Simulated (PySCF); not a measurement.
# At⁺: excitation energy in x2c-QZVPPall

Each state of astatine is computed at each level; their differences give the excitation energy. How far do the methods differ?

Method: unrestricted determinants in a Gaussian basis, no spin-orbit coupling in the energies. Code: PySCF 2.14.0.

**1. The system**

| Quantity | Value |
| --- | --- |
| Element | astatine (Z = 85) |
| Basis | x2c-QZVPPall (16s10p9d6f1g, 142 functions) |
| Hamiltonian | scalar relativity by spin-free X2C-1e |
| State 1 | At⁺: [Xe] 4f14 5d10 6s1 6p5, high-spin 3P determinant (an excited configuration) |
| Needed too, but not shown | At⁺ [Xe] 4f14 5d10 6s2 6p4 (3P) |
| Methods | r2SCAN0, BP86 |

The outer shells:

At+ [Xe] 4f14 5d10 6s1 6p5
```
[Xe] core
4f [↑↓][↑↓][↑↓][↑↓][↑↓][↑↓][↑↓]
5d [↑↓][↑↓][↑↓][↑↓][↑↓]
6s [↑ ]
6p [↑↓][↑↓][↑ ]
```

One driver process ran all states and methods and kept the integrals in memory. Each run is shown as the PySCF script that is equivalent to it; the logs are those of the runs themselves. The driver starts from symmetry-adapted Hartree-Fock orbitals, holds the occupation by maximum overlap and uses a logarithmic radial grid for functionals, so a plain start would take other cycles.

The integrals over 142 functions and the set-up took 16 s of CPU time.

**2. At⁺ [Xe] 4f14 5d10 6s1 6p5: the ladder of methods**

#### r2SCAN0

The input, input.py:

```python
from pyscf import gto, scf, dft, mp, cc
import basis_set_exchange as bse
mol = gto.M(atom="At 0 0 0", charge=1, spin=2, symmetry="D2h",
            basis=gto.basis.parse(bse.get_basis("x2c-QZVPPall", elements=["At"], fmt="nwchem")),
            nucmod="G")
mf = dft.UKS(mol, xc="HYB_MGGA_XC_R2SCAN0").sfx2c1e()
mf.irrep_nelec = {'Ag': (12, 11), 'B1g': (3, 3), 'B2g': (3, 3), 'B3g': (3, 3), 'Au': (1, 1), 'B1u': (7, 7), 'B2u': (7, 7), 'B3u': (7, 6)}
mf.kernel()
```

Log:

```text
damping factor = 0
level_shift factor = 0
DIIS = <class 'pyscf.scf.diis.CDIIS'>
diis_start_cycle = 1
diis_space = 10
diis_damp = 0
SCF conv_tol = 1e-09
SCF conv_tol_grad = None
number electrons alpha = 43  beta = 41
XC functionals = HYB_MGGA_XC_R2SCAN0
    M. Bursch, H. Neugebauer, S. Ehlert, and S. Grimme.,  J. Chem. Phys. 156, 134105 (2022)
cycle= 1 E= -22872.7009071956  delta_E= -0.0209  |g|= 0.101  |ddm|= 0.586
cycle= 2 E= -22872.701280663  delta_E= -0.000373  |g|= 0.0707  |ddm|= 0.163
cycle= 3 E= -22872.7014185282  delta_E= -0.000138  |g|= 0.00612  |ddm|= 0.0536
cycle= 4 E= -22872.7014264725  delta_E= -7.94e-06  |g|= 0.00255  |ddm|= 0.0124
cycle= 5 E= -22872.7014278615  delta_E= -1.39e-06  |g|= 0.000401  |ddm|= 0.004
cycle= 6 E= -22872.7014279787  delta_E= -1.17e-07  |g|= 3.56e-05  |ddm|= 0.00134
cycle= 7 E= -22872.7014279793  delta_E= -5.53e-10  |g|= 2.97e-06  |ddm|= 0.000107
converged SCF energy = -22872.7014279793  <S^2> = 2.0111244  2S+1 = 3.0074072
```

CPU time 26 s on a shared host, the integrals not counted.

The occupied shells:

| shell | electrons | mean orbital energy (eV) | spread (eV) | rms radius (bohr) |
| --- | --- | --- | --- | --- |
| 1s α | 1 | -95777.2 | 0 | 0.0172 |
| 1s β | 1 | -95777.1 | 0 | 0.0172 |
| 2s α | 1 | -17432.7 | 0 | 0.0695 |
| 2s β | 1 | -17432.6 | 0 | 0.0695 |
| 2p α | 3 | -14915.4 | 0.059 | 0.0644 |
| 2p β | 3 | -14915.3 | 0.010 | 0.0644 |
| 3s α | 1 | -4291.2 | 0 | 0.177 |
| 3s β | 1 | -4291.2 | 0 | 0.177 |
| 3p α | 3 | -3568.4 | 0.125 | 0.181 |
| 3p β | 3 | -3568.3 | 0.076 | 0.181 |
| 3d α | 5 | -2823.1 | 0.110 | 0.165 |
| 3d β | 5 | -2823.1 | 0.083 | 0.165 |
| 4s α | 1 | -1035.2 | 0 | 0.386 |
| 4s β | 1 | -1035.1 | 0 | 0.386 |
| 4p α | 3 | -795.34 | 0.249 | 0.412 |
| 4p β | 3 | -795.21 | 0.165 | 0.412 |
| 4d α | 5 | -515.43 | 0.247 | 0.436 |
| 4d β | 5 | -515.31 | 0.192 | 0.436 |
| 4f α | 7 | -214.23 | 0.266 | 0.455 |
| 4f β | 7 | -214.11 | 0.211 | 0.455 |
| 5s α | 1 | -206.06 | 0 | 0.839 |
| 5s β | 1 | -205.67 | 0 | 0.839 |
| 5p α | 3 | -135.81 | 0.538 | 0.948 |
| 5p β | 3 | -135.54 | 0.336 | 0.948 |
| 5d α | 5 | -53.844 | 0.683 | 1.20 |
| 5d β | 5 | -53.275 | 0.398 | 1.20 |
| 6s α | 1 | -32.318 | 0 | 2.04 |
| 6p α | 3 | -17.495 | 1.352 | 2.59 |
| 6p β | 2 | -15.399 | 0 | 2.59 |

⟨S²⟩ = 2.011, ⟨L²⟩ = 2.03.

Spin-orbit coupling, absent here, splits the open shell strongly.

#### BP86

input.py, as changed from the run before:

```diff
@@ -5,3 +5,3 @@
             nucmod="G")
-mf = dft.UKS(mol, xc="HYB_MGGA_XC_R2SCAN0").sfx2c1e()
+mf = dft.UKS(mol, xc="B88,P86").sfx2c1e()
 mf.irrep_nelec = {'Ag': (12, 11), 'B1g': (3, 3), 'B2g': (3, 3), 'B3g': (3, 3), 'Au': (1, 1), 'B1u': (7, 7), 'B2u': (7, 7), 'B3u': (7, 6)}
```

Log:

```text
damping factor = 0
level_shift factor = 0
DIIS = <class 'pyscf.scf.diis.CDIIS'>
diis_start_cycle = 1
diis_space = 10
diis_damp = 0
SCF conv_tol = 1e-09
SCF conv_tol_grad = None
number electrons alpha = 43  beta = 41
XC functionals = B88,P86
    A. D. Becke.,  Phys. Rev. A 38, 3098 (1988)
    J. P. Perdew.,  Phys. Rev. B 33, 8822 (1986)
cycle= 1 E= -22875.6561172706  delta_E= -0.0608  |g|= 0.124  |ddm|= 0.942
cycle= 2 E= -22875.6566460598  delta_E= -0.000529  |g|= 0.0985  |ddm|= 0.195
cycle= 3 E= -22875.6569267844  delta_E= -0.000281  |g|= 0.00764  |ddm|= 0.0781
cycle= 4 E= -22875.6569326356  delta_E= -5.85e-06  |g|= 0.0041  |ddm|= 0.0143
cycle= 5 E= -22875.6569350704  delta_E= -2.43e-06  |g|= 0.000254  |ddm|= 0.00578
cycle= 6 E= -22875.6569350796  delta_E= -9.2e-09  |g|= 1.88e-05  |ddm|= 0.000399
cycle= 7 E= -22875.6569350798  delta_E= -1.89e-10  |g|= 2.73e-06  |ddm|= 4.25e-05
converged SCF energy = -22875.6569350798  <S^2> = 2.003818  2S+1 = 3.0025442
```

It used 10 s of CPU time after the integrals (shared host).

Radial density 4πr²ρ of At⁺ at BP86, without picture-change correction:

```
r (bohr)   density  spin density
0.000269      4.81         0.001
0.000453      9.41         0.001
0.000761      17.9         0.003
 0.00128      32.7         0.005
 0.00215      56.6         0.008
 0.00362      88.8         0.012
 0.00609       119         0.014
  0.0103       124         0.010
  0.0172       107         0.008
  0.0290       127         0.028
  0.0488       163         0.024
  0.0821       127         0.003
   0.138       153         0.058
   0.232      88.7         0.057
   0.390      95.8         0.009
   0.657      33.3         0.311
    1.10      18.0         0.100
    1.86      5.16         1.299
    3.13      1.43         0.341
    5.26    0.0560         0.005
    8.84  1.89e-05         0.000
```

**3. The energy differences**

Excitation energy: At⁺ [Xe] 4f14 5d10 6s2 6p4 (3P) → At⁺ [Xe] 4f14 5d10 6s1 6p5 (3P).

```csv
method,value (eV)
UHF,14.245
r2SCAN0,13.742
BP86,13.340
```

Spin-orbit coupling is strong in these open shells (close to jj coupling). The scalar numbers leave it out, so it can dominate the gap to the real levels.

The differences also use runs on At⁺ [Xe] 4f14 5d10 6s2 6p4 (3P), which are not shown here. The runs at UHF are not shown; their differences are listed all the same.

**4. Results**

| quantity | value |
| --- | --- |
| excitation energy, At⁺ → [Xe] 4f14 5d10 6s1 6p5 | UHF 14.245, BP86 13.340 eV |

The methods span 0.905 eV, from BP86 (13.340) to UHF (14.245). No reference value is at hand in this session. All values hold for this basis alone; no basis-set limit was taken.
